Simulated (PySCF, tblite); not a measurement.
# C₉H₈O₂: Lewis adducts, NMR shifts

What do calculations give for the Lewis adducts, NMR shifts of C₉H₈O₂ (`CC(=O)C(=O)c1ccccc1`)?

Programs: tblite 0.8.0 and PySCF 2.14.0, with routines of our own; each step states its level. All values are computed. Atoms count from 0.

## (1) The system as given

19 atoms, charge 0, multiplicity 1; geometry from: start built from the parent or by distance geometry.

## (2) Relaxing the molecule with GFN2-xTB

The job: settings as JSON, then the geometry in Å.

```
{"job": {"kind": "relax", "xc": "GFN2-xTB", "basis": "xTB"}, "charge": 0, "multiplicity": 1}
C     -3.533000    -0.135900     0.356500
C     -2.119400    -0.556300     0.277000
O     -1.885800    -1.795400     0.468800
C     -1.096400     0.452300     0.039200
O     -1.496300     1.626400    -0.072800
C      0.318900     0.207200    -0.040200
C      1.170500     1.307100    -0.280700
C      2.551900     1.154900    -0.362200
C      3.156800    -0.093200    -0.236900
C      2.320400    -1.174200     0.004900
C      0.945500    -1.011500     0.089600
H     -4.162700    -0.924800     0.864200
H     -3.558900     0.831600     0.954300
H     -3.890000     0.015900    -0.695000
H      0.779000     2.321500    -0.386100
H      3.136900     2.049500    -0.534900
H      4.224000    -0.168200    -0.314300
H      2.735700    -2.188600     0.111000
H      0.383300    -1.899800     0.289800
```

Run with:

```bash
OMP_NUM_THREADS=1 python redox_run.py task.json out
```

One launch serves the whole session: the jobs run in the order shown.

What it wrote:

```text
step      E/eV     max force
  0    -854.76940    5.756
  1    -854.99595    5.677
  2    -855.19677    1.063
  3    -855.22138    0.574
  4    -855.24294    0.371
  5    -855.25515    0.418
  6    -855.26746    0.161
  7    -855.26993    0.113
  8    -855.27193    0.107
  9    -855.27314    0.080
 10    -855.27402    0.069
 11    -855.27456    0.063
 12    -855.27508    0.068
 13    -855.27554    0.052
 14    -855.27585    0.038
 15    -855.27605    0.032
 16    -855.27626    0.037
 17    -855.27650    0.039
 18    -855.27672    0.035
 19    -855.27686    0.021
 20    -855.27695    0.020
 21    -855.27701    0.020
 22    -855.27705    0.016
 23    -855.27708    0.015
 24    -855.27713    0.022
 25    -855.27720    0.027
 26    -855.27730    0.030
 27    -855.27740    0.025
 28    -855.27750    0.021
 29    -855.27760    0.024
 30    -855.27772    0.028
 31    -855.27785    0.030
 32    -855.27797    0.032
 33    -855.27808    0.029
 34    -855.27822    0.039
 35    -855.27843    0.047
 36    -855.27877    0.047
 37    -855.27916    0.048
 38    -855.27950    0.056
 39    -855.27986    0.051
 40    -855.28029    0.047
 41    -855.28074    0.055
 42    -855.28112    0.087
 43    -855.28119    0.067
 44    -855.28176    0.066
 45    -855.28214    0.068
 46    -855.28276    0.080
 47    -855.28350    0.098
 48    -855.28463    0.091
 49    -855.27298    0.677
 50    -855.28555    0.056
 51    -855.28594    0.051
 52    -855.28639    0.207
 53    -855.28711    0.040
 54    -855.28740    0.049
 55    -855.28795    0.097
 56    -855.28820    0.033
 57    -855.28835    0.027
 58    -855.28841    0.027
 59    -855.28856    0.033
 60    -855.28866    0.028
 61    -855.28878    0.027
 62    -855.28892    0.033
 63    -855.28914    0.048
 64    -855.28953    0.056
 65    -855.29023    0.070
 66    -855.29131    0.073
 67    -855.29278    0.080
 68    -855.29448    0.119
 69    -855.29319    0.581
 70    -855.29733    0.124
 71    -855.29874    0.120
 72    -855.30305    0.263
 73    -855.30459    0.090
 74    -855.30646    0.127
 75    -855.30872    0.276
 76    -855.31114    0.099
 77    -855.31261    0.094
 78    -855.31238    0.478
 79    -855.31826    0.080
 80    -855.31976    0.079
 81    -855.31972    0.310
 82    -855.32198    0.095
 83    -855.32286    0.084
 84    -855.32705    0.211
 85    -855.32915    0.111
 86    -855.33082    0.090
 87    -855.33231    0.222
 88    -855.33431    0.076
 89    -855.33499    0.065
 90    -855.33618    0.134
 91    -855.33675    0.099
 92    -855.33761    0.052
 93    -855.33804    0.043
 94    -855.33857    0.062
 95    -855.33895    0.069
 96    -855.33941    0.061
 97    -855.33988    0.062
 98    -855.34044    0.073
 99    -855.34109    0.081
100    -855.34151    0.122
101    -855.34220    0.073
102    -855.34261    0.039
103    -855.34312    0.049
104    -855.34339    0.046
105    -855.34374    0.038
106    -855.34385    0.035
107    -855.34396    0.026
108    -855.34408    0.036
109    -855.34421    0.041
110    -855.34433    0.041
111    -855.34443    0.023
112    -855.34453    0.020
113    -855.34457    0.019
114    -855.34462    0.014
115    -855.34465    0.013
116    -855.34468    0.011
117    -855.34471    0.013
118    -855.34474    0.009
```

Step by step: (not every step is listed)

```tsv
step	energy from step 0 (eV)	largest force (eV/Å)
0	0.0000	5.7565
1	-0.2265	5.6769
2	-0.4274	1.0630
3	-0.4520	0.5745
4	-0.4735	0.3710
5	-0.4857	0.4182
6	-0.4981	0.1613
7	-0.5005	0.1125
8	-0.5025	0.1074
18	-0.5073	0.0349
28	-0.5081	0.0214
38	-0.5101	0.0555
48	-0.5152	0.0909
58	-0.5190	0.0269
68	-0.5251	0.1192
78	-0.5430	0.4776
88	-0.5649	0.0756
98	-0.5710	0.0731
108	-0.5747	0.0363
113	-0.5752	0.0194
114	-0.5752	0.0140
115	-0.5752	0.0130
116	-0.5753	0.0114
117	-0.5753	0.0128
118	-0.5753	0.0092
```

Distances of close pairs at the start and the end, largest changes first:

```tsv
bond	before (Å)	after (Å)	change (Å)
C1–C3	1.456	1.534	+0.078
C1–O2	1.275	1.205	-0.070
C0–H12	1.138	1.088	-0.049
C0–H11	1.130	1.086	-0.044
C3–C5	1.439	1.474	+0.035
C3–O4	1.245	1.214	-0.032
C0–H13	1.121	1.089	-0.031
C0–C1	1.477	1.499	+0.022
```

The next job starts from the end point, and lists it.

## (3) Vibrational analysis with GFN2-xTB

The job: settings as JSON, then the geometry in Å.

```
{"job": {"kind": "ir", "xc": "GFN2-xTB", "basis": "xTB"}, "charge": 0, "multiplicity": 1}
C     -3.366948    -0.399406     0.150508
C     -2.011049    -0.398100     0.788801
O     -1.660076    -1.150844     1.661902
C     -1.097025     0.713900     0.257220
O     -1.549816     1.826629     0.085211
C      0.316124     0.368181     0.023312
C      1.235278     1.413297    -0.103451
C      2.575107     1.144454    -0.294003
C      3.011800    -0.169524    -0.372668
C      2.104041    -1.211932    -0.268329
C      0.761010    -0.951118    -0.070135
H     -4.041198    -1.069192     0.676612
H     -3.752627     0.618309     0.149456
H     -3.270633    -0.715513    -0.887597
H      0.873422     2.428374    -0.035162
H      3.282279     1.955814    -0.379290
H      4.060835    -0.381586    -0.518013
H      2.446908    -2.233436    -0.339903
H      0.062961    -1.769805     0.008007
```

What it wrote:

```text
mode    cm-1     km/mol
  1      28.1      6.31
  2      39.0      2.19
  3     114.3      0.62
  4     123.8      2.94
  5     154.1      2.31
  6     238.7     10.95
  7     266.7      3.56
  8     335.5      5.05
  9     363.5      0.35
 10     416.3      1.24
 11     424.6      1.35
 12     561.1     43.37
 13     585.7      0.83
 14     601.1      1.90
 15     648.1      0.04
 16     690.8     38.59
 17     713.7      0.12
 18     772.2      3.62
 19     871.9      2.27
 20     909.5      4.38
 21     918.3     44.51
 22     930.2      0.96
 23     935.3      0.17
 24     973.0     13.37
 25     979.9      5.43
 26    1013.6     15.79
 27    1080.9      0.30
 28    1122.7      0.83
 29    1149.3    139.31
 30    1180.6      0.10
 31    1197.1      6.94
 32    1241.0     53.87
 33    1278.9      0.65
 34    1328.2      2.82
 35    1354.3     47.44
 36    1429.5      7.92
 37    1433.4     17.77
 38    1438.0     11.91
 39    1458.5     17.39
 40    1576.5      3.65
 41    1587.9     50.60
 42    1704.8    300.69
 43    1768.3    221.02
 44    3013.0      3.74
 45    3031.6      0.04
 46    3058.5     12.25
 47    3080.3      0.97
 48    3086.5     15.76
 49    3093.2     35.15
 50    3099.2     29.56
 51    3106.0     16.28
ZPE 373.879  H(298)-E 403.643  G(298)-E 280.052 kJ/mol  S 414.52 J/(mol K)
```

The strongest bands and the atoms that carry them (share of the mass-weighted mode):

```tsv
cm⁻¹	km/mol	atoms
561	43.4	C1 22 %, O2 17 %, H11 13 %, C0 12 %
918	44.5	C3 30 %, C0 11 %, C7 11 %
1149	139.3	C1 44 %, H11 17 %, C0 12 %, C5 11 %
1241	53.9	C5 34 %, C3 27 %
1354	47.4	H12 31 %, H13 29 %, C0 20 %, H11 20 %
1588	50.6	C7 25 %, C10 21 %, C9 19 %, C6 19 %
1705	300.7	C3 60 %, O4 38 %
1768	221.0	C1 61 %, O2 37 %
```

## (4) Optimising the geometry at PBE0-D3(BJ)/ma-def2-SVP

Settings changed since step 3:

```diff
@@ -1,2 +1,2 @@
-{"job": {"kind": "ir", "xc": "GFN2-xTB", "basis": "xTB"}, "charge": 0, "multiplicity": 1}
+{"job": {"xc": "PBE0", "basis": "ma-def2-SVP", "d3": "d3bj", "grid": 1, "kind": "geom"}, "charge": 0, "multiplicity": 1}
 C     -3.366948    -0.399406     0.150508
```

What it wrote:

```text
step   0  E = -497.31051982  max force = 0.013298
step   1  E = -497.31299603  max force = 0.006303
step   2  E = -497.31314566  max force = 0.000903
step   3  E = -497.31318537  max force = 0.000692
step   4  E = -497.31321792  max force = 0.000464
step   5  E = -497.31324977  max force = 0.000255
step   6  E = -497.31326270  max force = 0.000346
optimisation converged
```

Wall time 2 min (1 thread of AMD EPYC 9R45, shared host); peak memory 1.4 GiB.

The steps of the relaxation:

```tsv
step	energy from step 0 (eV)	largest force component (eV/Å)
0	0.0000	0.6838
1	-0.0674	0.3241
2	-0.0715	0.0464
3	-0.0725	0.0356
4	-0.0734	0.0239
5	-0.0743	0.0131
6	-0.0746	0.0178
```

Close pairs (by a distance rule), those that changed most:

```tsv
bond	before (Å)	after (Å)	change (Å)
C0–H13	1.089	1.103	+0.013
C8–H16	1.080	1.093	+0.013
C7–H15	1.080	1.092	+0.013
C6–H14	1.080	1.092	+0.013
C9–H17	1.080	1.092	+0.012
C0–H12	1.088	1.100	+0.012
C10–H18	1.079	1.090	+0.012
C7–C8	1.387	1.397	+0.011
```

The final coordinates are the input of the step that follows.

```tsv
at the end point	value
point group (found at 0.08 Å tolerance)	C1
rotational constants (GHz, main isotopes)	2.494, 0.732, 0.595
dipole moment (D)	2.54
```

## (5) Single point (C9H8O2): wB97X-D3(BJ)/ma-def2-SVP

Geometry: PBE0-D3(BJ)/ma-def2-SVP.

The job: settings as JSON, then the geometry in Å.

```
{"job": {"kind": "sp", "xc": "wB97X", "basis": "ma-def2-SVP", "d3": "d3bj", "grid": 2}, "charge": 0, "multiplicity": 1}
C     -3.428352    -0.314545     0.075563
C     -2.080270    -0.456501     0.708969
O     -1.783743    -1.328212     1.491541
C     -1.070948     0.658939     0.378705
O     -1.494972     1.796815     0.367393
C      0.352298     0.329189     0.127205
C      1.235324     1.396059    -0.101846
C      2.573931     1.151181    -0.378533
C      3.043643    -0.163782    -0.435444
C      2.172286    -1.229439    -0.212851
C      0.829758    -0.988556     0.069227
H     -4.106808    -1.092338     0.446068
H     -3.827298     0.689708     0.282004
H     -3.328473    -0.390756    -1.020068
H      0.842272     2.414256    -0.057786
H      3.257433     1.985054    -0.554668
H      4.096486    -0.357633    -0.655790
H      2.540616    -2.256870    -0.256015
H      0.156241    -1.824659     0.258702
```

What it wrote:

```text
coarse grid: 16912 points
cycle   1  E = -497.7144236942  dE =  2.430e+00  |g| = 1.095e+00  |ddm| = 1.024e+01
cycle   2  E = -497.4700631996  dE =  2.444e-01  |g| = 1.678e+00  |ddm| = 7.587e+00
cycle   3  E = -497.9795279577  dE = -5.095e-01  |g| = 5.893e-02  |ddm| = 5.252e+00
cycle   4  E = -497.9807813538  dE = -1.253e-03  |g| = 3.807e-02  |ddm| = 4.552e-01
cycle   5  E = -497.9811606696  dE = -3.793e-04  |g| = 1.672e-02  |ddm| = 1.515e-01
cycle   6  E = -497.9812448971  dE = -8.423e-05  |g| = 5.921e-03  |ddm| = 7.595e-02
cycle   7  E = -497.9812570274  dE = -1.213e-05  |g| = 2.663e-03  |ddm| = 2.942e-02
cycle   8  E = -497.9812602557  dE = -3.228e-06  |g| = 9.006e-04  |ddm| = 1.751e-02
final grid: 166264 points
cycle   9  E = -498.0607557153  dE = -2.268e-05  |g| = 7.688e-03  |ddm| = 1.448e-01
cycle  10  E = -498.0607480355  dE =  7.680e-06  |g| = 1.035e-02  |ddm| = 4.140e-02
cycle  11  E = -498.0607671544  dE = -1.912e-05  |g| = 5.747e-04  |ddm| = 1.989e-02
cycle  12  E = -498.0607672412  dE = -8.680e-08  |g| = 2.177e-04  |ddm| = 3.399e-03
cycle  13  E = -498.0607672655  dE = -2.436e-08  |g| = 8.364e-05  |ddm| = 1.495e-03
cycle  14  E = -498.0607672702  dE = -4.697e-09  |g| = 4.258e-05  |ddm| = 3.639e-04
converged SCF energy = -498.0607672702
```

Run time: 18 s. Hardware: 1 thread of AMD EPYC 9R45, shared host; peak memory 1.1 GiB.

## (6) Optimising the geometry with GFN2-xTB

This step treats C9H9O2−, `CC(=O)[C@H]([O-])c1ccccc1`.

The job: settings as JSON, then the geometry in Å.

```
{"job": {"kind": "relax", "xc": "GFN2-xTB", "basis": "xTB"}, "charge": -1, "multiplicity": 1}
C     -3.412100    -0.320700     0.070300
C     -2.091000    -0.447800     0.686000
O     -1.766300    -1.335800     1.494700
C     -1.073400     0.673600     0.358100
O     -1.498200     1.793000     0.378700
C      0.341300     0.327500     0.118400
C      1.235700     1.401900    -0.112900
C      2.585400     1.160200    -0.373500
C      3.052700    -0.170600    -0.436700
C      2.162900    -1.232100    -0.207500
C      0.822800    -0.992500     0.062400
H     -4.115300    -1.099100     0.445900
H     -3.838500     0.692100     0.298600
H     -3.321100    -0.392700    -1.028900
H      0.834800     2.431200    -0.057300
H      3.251100     1.987000    -0.533700
H      4.097700    -0.351500    -0.652800
H      2.537100    -2.268300    -0.259500
H      0.154200    -1.818800     0.267100
H     -0.799100     0.738200     1.455600
```

What it wrote:

```text
step      E/eV     max force
  0    -872.67066   10.499
  1    -873.54128    4.811
  2    -873.87029    3.130
  3    -874.28447    1.729
  4    -874.37132    1.184
  5    -874.45564    0.821
  6    -874.49190    0.637
  7    -874.51520    0.477
  8    -874.53415    0.417
  9    -874.55434    0.353
 10    -874.57002    0.293
 11    -874.58002    0.206
 12    -874.58910    0.257
 13    -874.59785    0.211
 14    -874.60500    0.230
 15    -874.61241    0.215
 16    -874.62071    0.225
 17    -874.62861    0.220
 18    -874.63409    0.134
 19    -874.63688    0.111
 20    -874.63854    0.099
 21    -874.63995    0.086
 22    -874.64121    0.110
 23    -874.64257    0.107
 24    -874.64420    0.102
 25    -874.64597    0.122
 26    -874.64757    0.085
 27    -874.64884    0.073
 28    -874.64995    0.086
 29    -874.65117    0.094
 30    -874.65247    0.089
 31    -874.65371    0.093
 32    -874.65497    0.071
 33    -874.65639    0.109
 34    -874.65783    0.128
 35    -874.65900    0.092
 36    -874.65976    0.057
 37    -874.66035    0.078
 38    -874.66107    0.094
 39    -874.66189    0.078
 40    -874.66259    0.051
 41    -874.66306    0.049
 42    -874.66342    0.045
 43    -874.66378    0.056
 44    -874.66422    0.045
 45    -874.66467    0.044
 46    -874.66510    0.047
 47    -874.66556    0.060
 48    -874.66610    0.056
 49    -874.66671    0.061
 50    -874.66739    0.065
 51    -874.66813    0.063
 52    -874.66900    0.078
 53    -874.67013    0.087
 54    -874.67163    0.084
 55    -874.67378    0.123
 56    -874.67712    0.155
 57    -874.68217    0.193
 58    -874.68891    0.234
 59    -874.69768    0.247
 60    -874.70755    0.217
 61    -874.71527    0.280
 62    -874.69870    0.570
 63    -874.72756    0.344
 64    -874.72750    0.302
 65    -874.73772    0.136
 66    -874.74542    0.370
 67    -874.75311    0.243
 68    -874.75905    0.183
 69    -874.76316    0.179
 70    -874.76717    0.154
 71    -874.77005    0.232
 72    -874.77352    0.155
 73    -874.77576    0.148
 74    -874.77995    0.096
 75    -874.78172    0.108
 76    -874.78488    0.115
 77    -874.78828    0.125
 78    -874.79349    0.137
 79    -874.79832    0.258
 80    -874.80290    0.312
 81    -874.80631    0.193
 82    -874.80673    0.255
 83    -874.81239    0.120
 84    -874.81429    0.078
 85    -874.81604    0.079
 86    -874.81704    0.082
 87    -874.81788    0.074
 88    -874.81864    0.083
 89    -874.81949    0.078
 90    -874.82033    0.067
 91    -874.82084    0.068
 92    -874.82114    0.032
 93    -874.82137    0.034
 94    -874.82164    0.041
 95    -874.82187    0.042
 96    -874.82208    0.038
 97    -874.82224    0.028
 98    -874.82238    0.024
 99    -874.82252    0.027
100    -874.82267    0.026
101    -874.82281    0.025
102    -874.82294    0.025
103    -874.82307    0.025
104    -874.82320    0.025
105    -874.82332    0.020
106    -874.82342    0.021
107    -874.82350    0.019
108    -874.82357    0.017
109    -874.82363    0.019
110    -874.82368    0.016
111    -874.82372    0.015
112    -874.82377    0.015
113    -874.82382    0.016
114    -874.82387    0.016
115    -874.82390    0.011
116    -874.82393    0.011
117    -874.82395    0.011
118    -874.82397    0.011
119    -874.82400    0.012
120    -874.82402    0.013
121    -874.82405    0.014
122    -874.82407    0.013
123    -874.82411    0.015
124    -874.82415    0.016
125    -874.82421    0.018
126    -874.82428    0.020
127    -874.82438    0.020
128    -874.82452    0.027
129    -874.82469    0.030
130    -874.82487    0.029
131    -874.82504    0.029
132    -874.82520    0.027
133    -874.82533    0.020
134    -874.82540    0.043
135    -874.82550    0.023
136    -874.82558    0.018
137    -874.82568    0.014
138    -874.82571    0.013
139    -874.82574    0.012
140    -874.82576    0.012
141    -874.82579    0.012
142    -874.82583    0.013
143    -874.82586    0.014
144    -874.82588    0.012
145    -874.82589    0.009
```

Step by step: (not every step is listed)

```tsv
step	energy from step 0 (eV)	largest force (eV/Å)
0	0.0000	10.4990
1	-0.8706	4.8110
2	-1.1996	3.1305
3	-1.6138	1.7286
4	-1.7007	1.1838
5	-1.7850	0.8207
6	-1.8212	0.6367
7	-1.8445	0.4770
8	-1.8635	0.4174
21	-1.9693	0.0862
34	-1.9872	0.1277
47	-1.9949	0.0595
60	-2.0369	0.2171
73	-2.1051	0.1485
86	-2.1464	0.0822
99	-2.1519	0.0271
112	-2.1531	0.0153
125	-2.1535	0.0184
138	-2.1550	0.0126
140	-2.1551	0.0119
141	-2.1551	0.0118
142	-2.1552	0.0135
143	-2.1552	0.0141
144	-2.1552	0.0122
145	-2.1552	0.0088
```

Close pairs (by a distance rule), those that changed most:

```tsv
bond	before (Å)	after (Å)	change (Å)
C3–O4	1.197	1.304	+0.106
C3–C5	1.476	1.552	+0.076
C0–C1	1.463	1.510	+0.047
C0–H12	1.122	1.090	-0.032
C5–C6	1.417	1.390	-0.027
C0–H11	1.114	1.088	-0.026
C7–C8	1.412	1.386	-0.026
C6–H14	1.106	1.081	-0.025
```

The next job starts from the end point, and lists it.

## (7) Vibrational analysis with GFN2-xTB

The job: settings as JSON, then the geometry in Å.

```
{"job": {"kind": "ir", "xc": "GFN2-xTB", "basis": "xTB"}, "charge": -1, "multiplicity": 1}
C     -2.721297     0.116750    -0.492548
C     -1.948467    -0.526985     0.633469
O     -2.009721    -1.718729     0.885059
C     -1.065790     0.491238     1.403031
O     -1.480244     1.727238     1.398026
C      0.261215     0.213251     0.646736
C      0.723541     1.179758    -0.239036
C      1.890921     0.986283    -0.951415
C      2.619523    -0.181271    -0.784814
C      2.166514    -1.150075     0.099208
C      0.995624    -0.956293     0.807917
H     -3.663753    -0.393512    -0.681181
H     -2.869945     1.156644    -0.199807
H     -2.108106     0.085434    -1.392773
H      0.136613     2.083707    -0.325771
H      2.242420     1.746304    -1.640334
H      3.538668    -0.336607    -1.337703
H      2.737202    -2.062404     0.232823
H      0.635738    -1.719156     1.485151
H     -0.919910     0.033064     2.427019
```

What it wrote:

```text
mode    cm-1     km/mol
  1      41.0      0.55
  2      55.1      6.01
  3      89.0      1.92
  4     106.0      0.88
  5     173.5      0.56
  6     192.9     12.99
  7     264.1     20.03
  8     347.6      1.12
  9     358.6      0.13
 10     403.6      5.17
 11     439.7      5.58
 12     520.1     27.10
 13     568.5      1.09
 14     586.9      0.34
 15     631.4      5.26
 16     656.6      5.67
 17     722.8      9.70
 18     756.9     13.06
 19     789.9      7.50
 20     869.9      0.27
 21     878.0      0.18
 22     916.0      0.02
 23     923.8      0.74
 24     943.3     14.57
 25     963.8      1.72
 26     976.9      1.15
 27    1071.6      2.90
 28    1076.3     78.25
 29    1102.5      4.59
 30    1138.0     56.57
 31    1164.4     61.80
 32    1180.8      2.02
 33    1193.7      1.70
 34    1237.9    263.90
 35    1273.7      9.49
 36    1304.8     20.25
 37    1328.5     26.63
 38    1339.2      9.79
 39    1439.7      1.61
 40    1442.5      9.24
 41    1455.9      6.46
 42    1459.2      6.98
 43    1575.6      2.05
 44    1582.7     96.72
 45    1705.1    409.03
 46    2422.8    417.52
 47    2980.4     17.12
 48    2998.3     25.96
 49    3012.2     18.25
 50    3012.5     39.77
 51    3017.8    143.85
 52    3035.6    214.36
 53    3063.9     49.63
 54    3070.9     16.99
ZPE 393.945  H(298)-E 424.328  G(298)-E 300.217 kJ/mol  S 416.27 J/(mol K)
```

Which atoms move in the most intense modes:

```tsv
cm⁻¹	km/mol	atoms
1076	78.2	H19 19 %, H11 16 %, C1 12 %, C5 11 %
1164	61.8	H19 50 %, C1 17 %
1238	263.9	C3 54 %, O4 40 %
1583	96.7	C9 26 %, C6 24 %, C7 18 %, C10 14 %
1705	409.0	C1 62 %, O2 35 %
2423	417.5	H19 95 %
3018	143.8	H15 48 %, H17 44 %
3036	214.4	H16 56 %, H15 18 %, H17 16 %
```

(Part 1 of 4 ends here.)
